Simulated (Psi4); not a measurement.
**BP86/pcseg-4 (density fitting, sweep point 5) run of AlH3Br− (SMILES [AlH3-][Br])**

What is the vertical electron affinity of AlH3Br− at BP86/pcseg-4 (density fitting, sweep point 5)? 

The results are computed with Psi4 1.11.

## 1. Starting point

AlH3Br−: 5 atoms, total charge -1, spin state singlet. SMILES: `[AlH3-][Br]`. The shape comes from GFN2-xTB, which is rough for such elements, and wasn't checked as a minimum.

Bond lengths: Al1–Br2 2.304 Å, Al1–H3 1.604 Å, Al1–H4 1.604 Å, Al1–H5 1.604 Å. Angles: Br2–Al1–H3 106.9°, Br2–Al1–H4 106.9°, Br2–Al1–H5 106.9°, H3–Al1–H4 112.0°, H3–Al1–H5 111.9°, H4–Al1–H5 111.9°.

## 2. A single-point energy at BP86/pcseg-4 (density fitting, sweep point 5)

File input.in:

```
memory 1600 mb

molecule {
  -1 1
  Al     0.21144146    -0.00291018    -0.26907810
  Br    -2.48421507     0.03866380     3.15072147
  H      0.25341227     2.81111879    -1.39505252
  H     -0.91373927    -2.00048297    -2.25164647
  H      2.93310061    -0.84638943     0.76505562
  units au
  symmetry c1
}

set {
  basis pcseg-4
  puream true
  scf_type df
  dft_radial_points 99
  dft_spherical_points 590
}

e, wfn = energy("bp86", return_wfn=True)
print_variables()
```

Started as:

```sh
psi4 input.in input.out -n 1
```

input.out, cut to the lines that bear on the results:

```text
[...]
  Running in c1 symmetry.
[...]
  Nuclear repulsion =  135.491188509525500
[...]
  Multiplicity = 1
[...]
  Nalpha       = 26
  Nbeta        = 26
[...]
    Number of basis functions: 399
[...]
   @DF-RKS iter   1: -2818.25095744392229   -1.21724e+00   5.30694e-03 DIIS/ADIIS
[...]
   @DF-RKS iter   8: -2818.87979753696300   -3.13095e-07   4.48912e-07 DIIS
[...]
    Orbital Energies [Eh]
    ---------------------
    Doubly Occupied:
       1A   -480.841513     2A    -61.568034     3A    -55.473278
       4A    -55.472241     5A    -55.472241     6A    -55.177266
       7A     -8.200867     8A     -6.072310     9A     -6.069159
      10A     -6.069157    11A     -3.715075    12A     -2.318677
      13A     -2.314924    14A     -2.314919    15A     -2.276351
      16A     -2.275371    17A     -2.275370    18A     -2.272933
      19A     -2.272932    20A     -0.508059    21A     -0.193680
      22A     -0.105055    23A     -0.097656    24A     -0.097629
      25A     -0.054994    26A     -0.054932
[...]
  @DF-RKS Final Energy: -2818.87979753696300
   => Energetics <=
    Nuclear Repulsion Energy =            135.4911885095255002
    One-Electron Energy =               -4203.2297166565695079
    Two-Electron Energy =                1360.5101870759629037
    DFT Exchange-Correlation Energy =    -111.6514564658815658
    Empirical Dispersion Energy =           0.0000000000000000
    VV10 Nonlocal Energy =                  0.0000000000000000
    Total Energy =                      -2818.8797975369629967
[...]
 Multipole Moments:
 ------------------------------------------------------------------------------------
     Multipole            Electronic (a.u.)      Nuclear  (a.u.)        Total (a.u.)
 ------------------------------------------------------------------------------------
 L = 1.  Multiply by 2.5417464519 to convert [e a0] to [Debye]
 Dipole X            :         -7.2954495            6.1247283           -1.1707211
 Dipole Y            :          0.1139183           -0.0953854            0.0185329
 Dipole Z            :          9.2514942           -7.7678255            1.4836687
 Magnitude           :                                                    1.8900276
[...]
```

It took 49 s on 1 thread of Intel Xeon Platinum 8488C (Sapphire Rapids), shared host; peak memory 1.5 GiB.

## 3. Doublet [AlH3Br]2−, same level

File albrh3.in:

```
memory 1.6 GB

molecule molecule1 {
  -2 2
  Al     0.21144146    -0.00291018    -0.26907810
  Br    -2.48421507     0.03866380     3.15072147
  H      0.25341227     2.81111879    -1.39505252
  H     -0.91373927    -2.00048297    -2.25164647
  H      2.93310061    -0.84638943     0.76505562
  units au
  symmetry c1
}

set reference uks
set puream true
set scf_type df
set dft_radial_points 99
set dft_spherical_points 590
set maxiter 150

result, w = energy('bp86/pcseg-4', return_wfn=True)
```

Started as:

```sh
psi4 -i albrh3.in -o albrh3.out -n 1
```

albrh3.out, cut to the lines that bear on the results:

```text
[...]
  Running in c1 symmetry.
[...]
  Nuclear repulsion =  135.491188509525500
[...]
  Multiplicity = 2
[...]
  Nalpha       = 27
  Nbeta        = 26
[...]
    Number of basis functions: 399
[...]
   @DF-UKS iter   1: -2817.80439523304676   -7.70682e-01   5.47840e-03 ADIIS/DIIS
[...]
   @DF-UKS iter  14: -2818.75149254273674    5.36722e-07   1.08303e-07 DIIS
[...]
   @S^2 Observed:                7.500968809E-01
[...]
    Orbital Energies [Eh]
    ---------------------
    Alpha Occupied:
       1A   -480.740754     2A    -61.467211     3A    -55.372431
       4A    -55.371447     5A    -55.371446     6A    -55.070874
       7A     -8.099999     8A     -5.971351     9A     -5.968341
      10A     -5.968340    11A     -3.608592    12A     -2.212326
      13A     -2.208388    14A     -2.208383    15A     -2.175419
      16A     -2.174473    17A     -2.174472    18A     -2.172139
      19A     -2.172138    20A     -0.406884    21A     -0.088181
      22A     -0.000986    23A      0.004890    24A      0.004912
      25A      0.050839    26A      0.050903    27A      0.155793
    Alpha Virtual:
[...]
  @DF-UKS Final Energy: -2818.75149254273674
   => Energetics <=
    Nuclear Repulsion Energy =            135.4911885095255002
    One-Electron Energy =               -4208.4252447186809150
    Two-Electron Energy =                1365.9059760910108707
    DFT Exchange-Correlation Energy =    -111.7234124245918849
    Empirical Dispersion Energy =           0.0000000000000000
    VV10 Nonlocal Energy =                  0.0000000000000000
    Total Energy =                      -2818.7514925427367416
[...]
 Multipole Moments:
 ------------------------------------------------------------------------------------
     Multipole            Electronic (a.u.)      Nuclear  (a.u.)        Total (a.u.)
 ------------------------------------------------------------------------------------
 L = 1.  Multiply by 2.5417464519 to convert [e a0] to [Debye]
 Dipole X            :        -10.5341272            6.1247283           -4.4093989
 Dipole Y            :          0.1665730           -0.0953854            0.0711876
 Dipole Z            :         13.3583877           -7.7678255            5.5905622
 Magnitude           :                                                    7.1205514
[...]
```

Wall time 2 min (1 thread of Intel Xeon Platinum 8488C (Sapphire Rapids), shared host); peak memory 1.5 GiB.

## 4. Results

At BP86/pcseg-4 (density fitting, sweep point 5):

```
                                                              quantity           value
                                         singlet AlH3Br−: total energy  -2818.87980 Eh
                                          singlet AlH3Br−: HOMO energy        -1.49 eV
                                          singlet AlH3Br−: LUMO energy         3.22 eV
singlet AlH3Br−: HOMO–LUMO gap (to an unbound level, set by the basis)         4.72 eV
                                      doublet [AlH3Br]2−: total energy  -2818.75149 Eh
                doublet [AlH3Br]2−: HOMO energy (highest over α and β)         4.24 eV
                 doublet [AlH3Br]2−: LUMO energy (lowest over α and β)         4.84 eV
                                              doublet [AlH3Br]2−: ⟨S²⟩           0.750
                   vertical electron affinity (to the doublet dianion)       -3.491 eV
```

The dianion lies 3.49 eV (81 kcal/mol) above the anion: the electron isn't bound at this level, and such a value depends on the basis. Without diffuse functions anions come out too high. 
